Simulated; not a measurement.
# Monolayer of SnSe2, 3 atoms, biaxial strain +4.0 %, part 2 of 2

unnamed code, PAW. The steps go on from the part before.

**3. HSE06 on the final geometry**

Input file in.yaml:

```yaml
crystal:
  lattice:
    - [3.953554, 0.000000, 0.000000]
    - [-1.976777, 3.423878, 0.000000]
    - [0.000000, 0.000000, 18.000000]
  atoms:
    - { symbol: Sn, position: [0.000000, 0.000000, 0.500000] }
    - { symbol: Se, position: [0.333333, 0.666667, 0.585259] }
    - { symbol: Se, position: [0.666667, 0.333333, 0.414741] }
kpoints:
  mp_grid: { grid: [6, 6, 1] }
hamiltonian:
  xc: hse06
scf:
  occupations: { method: fermi_dirac, width: 0.01 }
output:
  forces: true
  eigenvalues: true
  populations: true
  eigenstates: { kpoints: [[0, 0, 0]], e_range: [-4.0, 4.0], localisation: true }
```

The log of the run:

```text
Pseudopotentials: kind: paw
Functional definition: HSE06
  parameter a = 0.25
  parameter omega = 0.11/bohr
  exchange = pbe_x - a*pbe_x_sr(omega) + a*exact_x_sr(omega)
  correlation = pbe_c
Crystal: 3 atoms, lattice volume = 243.657 Å³
Basis set: ecut = 420 eV, 4813 PW (Γ), exchange–correlation on 54×54×250 points (8 copies of the dense FFT grid, shifted against one another)
Bands: 28, of which v1, the nominal top of the filled ones, is band 23 counted from 1 (22 counted from 0)
Symmetry: 12 space group operations
Space group: P-3m1 (ITA 164), of the structure as read, at distance tolerance 6.2e-5 Å
k-points: 7 of 36
Non-local potential: Sn, projectors of the file, l = 0: 2, l = 1: 2, l = 2: 2, l = 3: 2
Non-local potential: Se, projectors of the file, l = 0: 2, l = 1: 2, l = 2: 3, l = 3: 1
PAW form: soft (Blöchl's): semilocal exchange-correlation on the pseudo side does not see the compensation charge
PAW frozen core: Sn, regenerated for the run's functional, and the local potential with it (the file was generated under x = pbe(κ = 0.804, μ = 0.2195149727645171), c = pbe(β = 0.06672455060314922))
PAW frozen core: Se, regenerated for the run's functional, and the local potential with it (the file was generated under x = pbe(κ = 0.804, μ = 0.2195149727645171), c = pbe(β = 0.06672455060314922))
PAW one-centre angular grid: Sn, 590 points (default); XC on 64 Gauss nodes
PAW one-centre angular grid: Se, 590 points (default); XC on 64 Gauss nodes
Initial density: superposition of atomic densities (neutral atoms: chi_scale 0, normalization atom), corrected by the library's trained network
Initial wavefunctions: pseudopotential atomic-orbital guess
Functional: x = pbe(κ = 0.804, μ = 0.2195149727645171), c = pbe(β = 0.06672455060314922), warm-up for x = pbe(κ = 0.804, μ = 0.2195149727645171) + 0.25 (exact − pbe) at short range (hse, ω = 0.20786987370883472 Å⁻¹), c = pbe(β = 0.06672455060314922); HSE06 as pw.x's `hse` composes it (authors' and Libxc's form: `xc: wpbeh`)
SCF iter   1: F=—  HF=-16963.341286 eV  |F-HF|=—  |Δ(HF+E_count)|=         —  Δρ=9.05e-4  dr2=3.68e-3  ethr=1.77e-3  ⟨swp⟩=9.7  Hψ=801  notcnv=0
preconditioner: auto → none  [insulator: Δε(μ)=0.940 eV  Ē_g=9.517 eV  σ=0.010 eV  W_gap=1.00  n_scr=40 (ndim 8)  ℏωp=9.5 eV  f_vac=0.651  D(μ)=0.00/eV (n_scr^D=0)]
SCF iter   2: F=—  HF=-16963.341987 eV  |F-HF|=—  |Δ(HF+E_count)|=   7.01e-4  Δρ=5.34e-4  dr2=1.43e-3  ethr=8.01e-6  ⟨swp⟩=6.7  Hψ=680  notcnv=0  defer=5
SCF iter   3: F=—  HF=-16963.342025 eV  |F-HF|=—  |Δ(HF+E_count)|=   3.82e-5  Δρ=2.75e-4  dr2=1.66e-4  ethr=3.11e-6  ⟨swp⟩=6.7  Hψ=559  notcnv=0  defer=3
SCF iter   4: F=-16963.342399 eV  HF=-16963.342329 eV  |F-HF|=7.02e-5  |Δ(HF+E_count)|=   3.04e-4  Δρ=1.18e-4  dr2=2.01e-5  ethr=3.60e-7  ⟨swp⟩=6.1  Hψ=508  notcnv=0  defer=4
SCF 1 stopped early in 4 iterations: F = -16963.342399 eV  dr2 = 2.01e-5
Initial density: handed on by an earlier stage of this run
Initial wavefunctions: those handed on with the density
Functional: x = pbe(κ = 0.804, μ = 0.2195149727645171) + 0.25 (exact − pbe) at short range (hse, ω = 0.20786987370883472 Å⁻¹), c = pbe(β = 0.06672455060314922); HSE06 as pw.x's `hse` composes it (authors' and Libxc's form: `xc: wpbeh`)
Exchange kernel: α = 0.2500, screened, ω = 0.2079 Å⁻¹, Wigner–Seitz truncation, v(0) = 1045.2228 eV·Å³, q-mesh 6×6×1, nearest image of the exchange supercell L = 18.00 Å, pair-density grid 20×20×75, without the augmentation charges, whose exchange is taken in its separable form by FFT convolution over the k-point mesh (sized by the pseudopotential files, 24×24×125 at the most), smooth part of the [...]
Frozen-core exchange: fock
SCF iter   1: F=—  HF=-16970.432752 eV  |F-HF|=—  |Δ(HF+E_count)|=         —  Δρ=3.35e-3  dr2=2.42e-2  ethr=4.37e-7  ⟨swp⟩=15.1  Hψ=1124  notcnv=1
preconditioner: auto → none  [insulator: Δε(μ)=1.575 eV  Ē_g=10.824 eV  σ=0.010 eV  W_gap=1.00  n_scr=40 (ndim 8)  ℏωp=9.5 eV  f_vac=0.650  D(μ)=0.00/eV (n_scr^D=0)]
SCF iter   2: F=—  HF=-16970.420682 eV  |F-HF|=—  |Δ(HF+E_count)|=   1.21e-2  Δρ=1.72e-3  dr2=8.97e-3  ethr=4.37e-7  ⟨swp⟩=7.4  Hψ=845  notcnv=0  defer=3
SCF iter   3: F=—  HF=-16970.419291 eV  |F-HF|=—  |Δ(HF+E_count)|=   1.39e-3  Δρ=7.37e-4  dr2=3.11e-3  ethr=4.37e-7  ⟨swp⟩=7.1  Hψ=842  notcnv=0  defer=3
SCF iter   4: F=—  HF=-16970.430629 eV  |F-HF|=—  |Δ(HF+E_count)|=   1.13e-2  Δρ=6.32e-4  dr2=6.01e-4  ethr=4.37e-7  ⟨swp⟩=5.6  Hψ=806  notcnv=0  defer=2
SCF iter   5: F=—  HF=-16970.430477 eV  |F-HF|=—  |Δ(HF+E_count)|=   1.52e-4  Δρ=1.24e-4  dr2=4.47e-5  ethr=4.37e-7  ⟨swp⟩=4.4  Hψ=544  notcnv=0  defer=3
SCF iter   6: F=—  HF=-16970.430677 eV  |F-HF|=—  |Δ(HF+E_count)|=   2.00e-4  Δρ=6.67e-5  dr2=1.91e-5  ethr=5.07e-8  ⟨swp⟩=4.3  Hψ=601  notcnv=0  defer=1
iter 7 solved again at ethr=3.05e-10 eV; its pass at ethr=4.01e-8 eV (dr2=1.40e-7 eV) is discarded
SCF iter   7: F=-16970.430672 eV  HF=-16970.430672 eV  |F-HF|=6.76e-8  |Δ(HF+E_count)|=   5.05e-6  Δρ=8.68e-6  dr2=8.39e-7  ethr=3.05e-10  ⟨swp⟩=6.0  Hψ=1060  notcnv=0  defer=2
SCF 2 stopped early in 7 iterations: F = -16970.430672 eV  dr2 = 8.39e-7
  Residual-converged pass: ⟨swp⟩=2.9  Hψ=389  notcnv=0  max |occ|·‖R‖ = 6.6e-6 eV (tolerance 6.7e-6 eV)  dr2=8.40e-7  dr2_onsite=2.68e-8  max |Δocc| = 0.0e0
[... from here the SCF cycle lines were not kept, up to the last twenty ...]
hybrid outer 1: dexx = +1.357e-2 eV, tail = 1.54e-4 eV
SCF iter   1: F=—  HF=-16970.430861 eV  |F-HF|=—  |Δ(HF+E_count)|=         —  Δρ=2.46e-5  dr2=7.85e-7  ethr=1.67e-6  ⟨swp⟩=2.7  Hψ=397  notcnv=0
preconditioner: auto → none  [insulator: Δε(μ)=1.586 eV  Ē_g=10.824 eV  σ=0.010 eV  W_gap=1.00  n_scr=40 (ndim 8)  ℏωp=9.5 eV  f_vac=0.651  D(μ)=0.00/eV (n_scr^D=0)]
SCF iter   2: F=—  HF=-16970.430864 eV  |F-HF|=—  |Δ(HF+E_count)|=   2.96e-6  Δρ=1.68e-5  dr2=4.57e-7  ethr=1.54e-9  ⟨swp⟩=4.9  Hψ=758  notcnv=0
SCF iter   3: F=—  HF=-16970.430864 eV  |F-HF|=—  |Δ(HF+E_count)|=   1.06e-7  Δρ=3.09e-6  dr2=1.06e-7  ethr=8.26e-10  ⟨swp⟩=3.3  Hψ=438  notcnv=0
SCF iter   4: F=—  HF=-16970.430864 eV  |F-HF|=—  |Δ(HF+E_count)|=   7.72e-7  Δρ=2.98e-6  dr2=3.08e-8  ethr=4.44e-11  ⟨swp⟩=5.0  Hψ=785  notcnv=0  defer=1
SCF iter   5: F=—  HF=-16970.430864 eV  |F-HF|=—  |Δ(HF+E_count)|=   9.35e-9  Δρ=1.35e-6  dr2=3.03e-9  ethr=4.44e-11  ⟨swp⟩=3.3  Hψ=412  notcnv=0
SCF iter   6: F=-16970.430864 eV  HF=-16970.430864 eV  |F-HF|=8.51e-10  |Δ(HF+E_count)|=   8.08e-9  Δρ=4.37e-7  dr2=2.70e-10  ethr=4.43e-12  ⟨swp⟩=4.3  Hψ=555  notcnv=0  defer=1
SCF 3 converged in 6 iterations: F = -16970.430864 eV  dr2 = 2.70e-10
  Residual-converged pass: ⟨swp⟩=3.1  Hψ=382  notcnv=0  max |occ|·‖R‖ = 5.4e-7 eV (tolerance 5.4e-7 eV)  dr2=2.71e-10  dr2_onsite=1.89e-9  max |Δocc| = 0.0e0
hybrid outer 2: dexx = +9.708e-7 eV, tail = 4.67e-8 eV, Δε = 3.42e-3 eV (about 1.36e-4 eV left of the loop's levels), ΔF = 1.27e-2 eV/Å (tail 2.27e-3)
SCF iter   1: F=—  HF=-16970.430864 eV  |F-HF|=—  |Δ(HF+E_count)|=         —  Δρ=7.59e-7  dr2=6.88e-10  ethr=5.08e-10  ⟨swp⟩=7.3  Hψ=463  notcnv=0
preconditioner: auto → none  [insulator: Δε(μ)=1.587 eV  Ē_g=10.824 eV  σ=0.010 eV  W_gap=1.00  n_scr=40 (ndim 8)  ℏωp=9.5 eV  f_vac=0.651  D(μ)=0.00/eV (n_scr^D=0)]
SCF iter   2: F=-16970.430864 eV  HF=-16970.430864 eV  |F-HF|=1.46e-10  |Δ(HF+E_count)|=  9.82e-11  Δρ=3.35e-7  dr2=1.85e-10  ethr=1.38e-12  ⟨swp⟩=4.1  Hψ=671  notcnv=0
SCF 4 converged in 2 iterations: F = -16970.430864 eV  dr2 = 1.85e-10
  Residual-converged pass: ⟨swp⟩=2.3  Hψ=309  notcnv=0  max |occ|·‖R‖ = 7.0e-7 eV (tolerance 7.8e-7 eV)  dr2=1.84e-10  dr2_onsite=3.21e-10  max |Δocc| = 0.0e0
hybrid outer 3: dexx = +5.096e-10 eV, tail = 1.02e-9 eV, Δε = 5.48e-5 eV (about 1.61e-5 eV left of the loop's levels), ΔF = 1.30e-4 eV/Å (tail 1.80e-4)
NSCF: frozen V_eff on 1 k-points
hybrid SCF converged: 3 outer / 15 inner (+4 warm-up), last move |dexx| = 5.10e-10 eV, tail = 1.02e-9 eV
Stability not checked: this state was not tested for a lower state beside it, because the functional holds exact exchange (a hybrid, or Hartree-Fock), whose exchange loop this test does not read (fock_operator; see scf.lower_state_search)
Free energy (F): -16970.430864 eV
Harris-Foulkes:  -16970.430864 eV  (|F-HF|=1.46e-10)
Internal energy: -16970.430864 eV  (E = F + TS)
E sigma→0 (E₀):  -16970.430864 eV
Fermi energy:    -1.533796 eV
--- Per-component energies (eV) ---
  E_band       = -1424.161084
  E_kinetic    = 419.782559
  E_local      = -28839.526012  (includes V_loc(G=0)·N_el)
  E_nonlocal   = -1224.271995
  E_hartree    = 14279.886590
  E_xc         = -465.431210
  E_vxc        = -231.288050  (∫ρ·V_xc dr)
  E_exx        = -172.719723  (= α·E_x^exact, valence–valence)
  E_paw        = -7918.563484  (= ΣΔE_a)
  E_vpaw       = 236.809321  (= ΣTr[D̂ρ^β])
  E_aug_tail   = -0.001215  (compensation charges beyond the density's cutoff)
  E_ewald      = 6952.296712
  E_core_change = -1.883087  (= ΣΔE_core)
  E_smearing   = -0.000000  (= −TS)
  E_closure    = -0.000000  (closes the sum)
  Σ components = -16970.430864   (vs F -16970.430864, Δ=0.00e0)
--- Forces (eV/Å), atoms counted from 1 ---
  atom   1  Sn     0.00000000     0.00000000     0.00000000
  atom   2  Se     0.00000000     0.00000000    -0.16263595
  atom   3  Se     0.00000000    -0.00000000     0.16263595
  max |Σ_I F_I| component: 4.63e-18 eV/Å
--- Band table (eV; the first three rows and the last of 7) ---
  k-point 0: bands = ["-52.5666", "-52.5666", "-52.5666", "-52.5666", "-52.5136", "-52.5136", "-52.5134", "-52.5134", "-52.4933", "-52.4931", "-25.4066", "-25.4066", "-25.3645", "-25.3507", "-25.3507", "-16.7071", "-15.2352", "-7.8450", "-3.0648", "-2.9360", "-2.9360", "-2.4821", "-2.4821", "-0.2715", "1.3413", "3.0616", "3.0616", "4.1129"]
  k-point 1: bands = ["-52.5666", "-52.5665", "-52.5665", "-52.5665", "-52.5136", "-52.5136", "-52.5134", "-52.5134", "-52.4933", "-52.4931", "-25.4176", "-25.4026", "-25.3601", "-25.3523", "-25.3472", "-16.4482", "-15.0800", "-8.0430", "-4.5781", "-3.6344", "-3.4693", "-2.9627", "-2.3306", "0.4939", "2.2343", "3.3837", "3.6664", "4.4819"]
  k-point 2: bands = ["-52.5665", "-52.5665", "-52.5665", "-52.5664", "-52.5136", "-52.5135", "-52.5135", "-52.5135", "-52.4932", "-52.4931", "-25.4405", "-25.3980", "-25.3618", "-25.3439", "-25.3369", "-15.7721", "-14.7983", "-8.9524", "-6.1105", "-4.4358", "-4.3857", "-2.8115", "-2.4701", "-0.2519", "2.7262", "4.2651", "4.4539", "5.2244"]
  k-point 6: bands = ["-52.5664", "-52.5664", "-52.5664", "-52.5664", "-52.5135", "-52.5135", "-52.5135", "-52.5134", "-52.4931", "-52.4931", "-25.4256", "-25.4256", "-25.3446", "-25.3446", "-25.3419", "-14.8367", "-14.8367", "-9.7927", "-5.9834", "-5.9834", "-5.5049", "-2.9108", "-2.9108", "0.5029", "4.2707", "4.2707", "5.3715", "6.4507"]
--- Löwdin populations: 3 sites ---
  site symbol       q [e]
     0     Sn     13.2736
     1     Se     16.2965
     2     Se     16.2965
  spilling = 0.002900 (of n_electrons = 46.000000)
```

Run time: 48 s. Hardware: 1 × data-centre GPU with 2 threads, shared host; peak host memory 1.7 GiB.

Top filled level -2.331 eV, lowest empty level -0.744 eV: 1.59 eV apart at a 6×6×1 mesh.

The largest force by HSE06 is 0.16 eV/Å, on Se2: the geometry is not this level's minimum.

Planar mean of the electrostatic potential energy along c, from the vacuum level:

| z (Å) | v (eV) |
| --- | --- |
| 0.00 | 0.00 |
| 0.29 | 0.00 |
| 0.58 | 0.00 |
| 0.86 | 0.00 |
| 1.15 | 0.00 |
| 1.58 | 0.00 |
| 1.87 | 0.00 |
| 2.16 | 0.00 |
| 2.45 | 0.00 |
| 2.74 | 0.00 |
| 3.02 | 0.00 |
| 3.31 | 0.00 |
| 3.60 | 0.00 |
| 3.89 | 0.00 |
| 4.18 | 0.00 |
| 4.61 | -0.01 |
| 4.90 | -0.02 |
| 5.18 | -0.04 |
| 5.47 | -0.10 |
| 5.76 | -0.24 |
| 6.05 | -0.58 |
| 6.34 | -1.39 |
| 6.62 | -3.46 |
| 6.91 | -5.99 |
| 7.20 | -7.19 |
| 7.63 | -8.27 |
| 7.92 | -9.18 |
| 8.21 | -10.12 |
| 8.50 | -9.14 |
| 8.78 | -7.30 |
| 9.07 | -6.69 |
| 9.36 | -8.24 |
| 9.65 | -9.84 |
| 9.94 | -9.79 |
| 10.22 | -8.67 |
| 10.66 | -7.57 |
| 10.94 | -6.70 |
| 11.23 | -4.88 |
| 11.52 | -2.19 |
| 11.81 | -0.90 |
| 12.10 | -0.38 |
| 12.38 | -0.16 |
| 12.67 | -0.07 |
| 12.96 | -0.03 |
| 13.25 | -0.01 |
| 13.68 | 0.00 |
| 13.97 | 0.00 |
| 14.26 | 0.00 |
| 14.54 | 0.00 |
| 14.83 | 0.00 |
| 15.12 | 0.00 |
| 15.41 | 0.00 |
| 15.70 | 0.00 |
| 15.98 | 0.00 |
| 16.27 | 0.00 |
| 16.70 | 0.00 |
| 16.99 | 0.00 |
| 17.28 | 0.00 |
| 17.57 | 0.00 |
| 17.86 | 0.00 |

The top filled level lies 6.82 eV and the lowest empty level 5.24 eV below the vacuum level.

**4. Single point with r²SCAN**

in.yaml: that of step 3 with these lines changed.

```diff
@@ -12,3 +12,3 @@
 hamiltonian:
-  xc: hse06
+  xc: r2scan
 scf:
```

The log of the run:

```text
[... 1 set-up line as earlier in the session ...]
Functional definition: r2SCAN
  parameter k0 = 0.174
  parameter k1 = 0.065
  parameter a1 = 4.9479
  exchange = r2scan_x(k0 = k0, k1 = k1, a1 = a1)
  correlation = r2scan_c
Crystal: 3 atoms, lattice volume = 243.657 Å³
Basis set: ecut = 500 eV, 6155 PW (Γ), exchange–correlation on 120×120×540 points (64 copies of the dense FFT grid, shifted against one another)
Bands: 28, of which v1, the nominal top of the filled ones, is band 23 counted from 1 (22 counted from 0)
[... 2 set-up lines as earlier in the session ...]
k-points: 7 of 36
[... 3 set-up lines as earlier in the session ...]
PAW frozen core: Sn, regenerated for the run's functional (the file was generated under x = pbe(κ = 0.804, μ = 0.2195149727645171), c = pbe(β = 0.06672455060314922))
PAW frozen core: Se, regenerated for the run's functional (the file was generated under x = pbe(κ = 0.804, μ = 0.2195149727645171), c = pbe(β = 0.06672455060314922))
PAW one-centre angular grid: Sn, 590 points (default); XC on 249 of its mesh's 2787 points in the sphere
PAW one-centre angular grid: Se, 590 points (default); XC on 160 Gauss nodes
[... 2 set-up lines as earlier in the session ...]
Functional: x = r2scan, c = r2scan; τ floored in thin density (d = 2e-4 eV/Å³)
SCF iter   1: F=—  HF=-16996.040163 eV  |F-HF|=—  |Δ(HF+E_count)|=         —  Δρ=3.53e-3  dr2=5.24e-2  dr2_τ=6.09e-3  ethr=1.77e-3  ⟨swp⟩=7.4  Hψ=949  notcnv=0
preconditioner: auto → Resta (q_TF=auto, 2.066 Å⁻¹)  ε∞=1.9  [insulator: Δε(μ)=1.259 eV  Ē_g=10.170 eV  σ=0.010 eV  W_gap=1.00  n_scr=40 (ndim 8)  ℏωp=9.5 eV  f_vac=0.651  D(μ)=0.00/eV (n_scr^D=0)  ε∞_Penn≈1.9  vacuum switching on, ρ_ref=7.5e-3 e/Å³]
SCF iter   2: F=—  HF=-16996.051401 eV  |F-HF|=—  |Δ(HF+E_count)|=   1.12e-2  Δρ=1.51e-3  dr2=3.27e-3  dr2_τ=2.88e-4  ethr=1.14e-4  ⟨swp⟩=3.6  Hψ=437  notcnv=0  defer=7
SCF iter   3: F=—  HF=-16996.052411 eV  |F-HF|=—  |Δ(HF+E_count)|=   1.01e-3  Δρ=7.58e-4  dr2=8.59e-4  dr2_τ=1.33e-5  ethr=7.12e-6  ⟨swp⟩=2.3  Hψ=257  notcnv=0  defer=7
SCF iter   4: F=—  HF=-16996.052830 eV  |F-HF|=—  |Δ(HF+E_count)|=   4.19e-4  Δρ=8.41e-5  dr2=2.18e-5  dr2_τ=3.99e-7  ethr=1.87e-6  ⟨swp⟩=2.9  Hψ=279  notcnv=0  defer=7
SCF iter   5: F=—  HF=-16996.052981 eV  |F-HF|=—  |Δ(HF+E_count)|=   1.51e-4  Δρ=1.93e-5  dr2=5.73e-7  dr2_τ=1.97e-8  ethr=4.73e-8  ⟨swp⟩=2.0  Hψ=280  notcnv=0  defer=7
SCF iter   6: F=-16996.052981 eV  HF=-16996.052982 eV  |F-HF|=8.33e-9  |Δ(HF+E_count)|=   4.59e-7  Δρ=4.69e-6  dr2=7.10e-8  dr2_τ=1.67e-9  ethr=2.17e-10  ⟨swp⟩=12.1  Hψ=944  notcnv=0
SCF 1 converged in 6 iterations: F = -16996.052981 eV  dr2 = 7.10e-8
NSCF: frozen V_eff on 1 k-points
SCF converged after 6 iterations
Free energy (F): -16996.052981 eV
Harris-Foulkes:  -16996.052982 eV  (|F-HF|=8.33e-9)
Internal energy: -16996.052981 eV  (E = F + TS)
E sigma→0 (E₀):  -16996.052981 eV
Fermi energy:    -1.506349 eV
--- Per-component energies (eV) ---
  E_band       = -1335.121979
  E_kinetic    = 422.316031
  E_local      = -28843.999062  (includes V_loc(G=0)·N_el)
  E_nonlocal   = -1222.020114
  E_hartree    = 14281.419678
  E_xc         = -568.287481
  E_vxc        = -312.382540  (∫ρ·V_xc dr)
  E_paw        = -8014.984105  (= ΣΔE_a)
  E_vpaw       = 41.064051  (= ΣTr[D̂ρ^β])
  E_aug_tail   = -0.000419  (compensation charges beyond the density's cutoff)
  E_vtau       = 17.066966  (kinetic-family band-sum trace: ∫τ·v_τ [+ j·A + Jᵃ·Aᵃ] dr)
  E_ewald      = 6952.296712
  E_core_change = -2.794221  (= ΣΔE_core)
  E_smearing   = -0.000000  (= −TS)
  E_closure    = -0.000000  (closes the sum)
  Σ components = -16996.052981   (vs F -16996.052981, Δ=0.00e0)
--- Forces (eV/Å), atoms counted from 1 ---
  atom   1  Sn     0.00000000     0.00000000     0.00000000
  atom   2  Se    -0.00000000     0.00000000    -0.00143616
  atom   3  Se     0.00000000    -0.00000000     0.00143616
  max |Σ_I F_I| component: 3.16e-30 eV/Å
--- Band table (eV; the first three rows and the last of 7) ---
  k-point 0: bands = ["-49.3389", "-49.3389", "-49.3388", "-49.3388", "-49.2880", "-49.2880", "-49.2876", "-49.2876", "-49.2683", "-49.2682", "-23.8023", "-23.8023", "-23.7772", "-23.7648", "-23.7648", "-15.6908", "-14.3099", "-7.2524", "-2.7205", "-2.6710", "-2.6710", "-2.2670", "-2.2670", "-0.3754", "1.2800", "2.7852", "2.7852", "4.3615"]
  k-point 1: bands = ["-49.3388", "-49.3388", "-49.3388", "-49.3387", "-49.2880", "-49.2880", "-49.2877", "-49.2876", "-49.2683", "-49.2682", "-23.8131", "-23.7972", "-23.7728", "-23.7668", "-23.7623", "-15.4477", "-14.1621", "-7.4564", "-4.1990", "-3.3300", "-3.1705", "-2.6277", "-2.1211", "0.2873", "2.1259", "3.2314", "3.3613", "4.7626"]
  k-point 2: bands = ["-49.3389", "-49.3388", "-49.3385", "-49.3385", "-49.2880", "-49.2880", "-49.2878", "-49.2876", "-49.2681", "-49.2681", "-23.8365", "-23.7920", "-23.7760", "-23.7571", "-23.7522", "-14.8145", "-13.8950", "-8.3285", "-5.6161", "-4.0812", "-3.9842", "-2.4868", "-2.2469", "-0.4292", "2.6016", "4.1268", "4.1857", "5.1180"]
  k-point 6: bands = ["-49.3387", "-49.3386", "-49.3386", "-49.3386", "-49.2881", "-49.2879", "-49.2879", "-49.2876", "-49.2680", "-49.2680", "-23.8206", "-23.8206", "-23.7599", "-23.7599", "-23.7545", "-13.9362", "-13.9362", "-9.1238", "-5.4921", "-5.4921", "-5.0648", "-2.6048", "-2.6048", "0.2522", "4.0886", "4.0886", "5.0288", "6.4198"]
--- Löwdin populations: 3 sites ---
  site symbol       q [e]
     0     Sn     13.2657
     1     Se     16.3018
     2     Se     16.3018
  spilling = 0.002842 (of n_electrons = 46.000000)
```

Run time: 13 s. Hardware: 1 × data-centre GPU with 2 threads, shared host; peak host memory 1.5 GiB.

Spacing of the frontier levels at a 6×6×1 mesh: 1.22 eV (-2.121 to -0.899 eV).

The forces are under 0.005 eV/Å at this level too; no stress was asked, so this says nothing of the cell.

The top filled level lies 6.61 eV and the lowest empty level 5.39 eV below the vacuum level.

**5. Results**

This closing draws on all 2 parts.

```
             level        time  k points  top filled to lowest empty (eV)  top filled below vacuum (eV)  energy (eV/atom)
PBEsol, relaxation  43 s (GPU)     9×9×1                             0.96                          6.33        -5599.6907
             HSE06  48 s (GPU)     6×6×1                             1.59                          6.82        -5656.8103
            r²SCAN  13 s (GPU)     6×6×1                             1.22                          6.61        -5665.3510
```

```
     quantity                             value
   relaxation  3 recorded steps, 0.02 eV gained
largest shift     0.05 Å (Se2 and others alike)
```

**What this shows.** Relaxation gains 0.02 eV, with shifts up to 0.05 Å (Se2 and others alike). At the same k points, r²SCAN gives a spacing 0.36 eV smaller than the 1.59 eV of HSE06. The relaxation ran on other k points, so part of any difference from the later rows can come from the mesh. The price of HSE06 is about 3.8 times the time of r²SCAN here. Spin–orbit coupling is left out, which matters for the band edges of the heavier elements here.
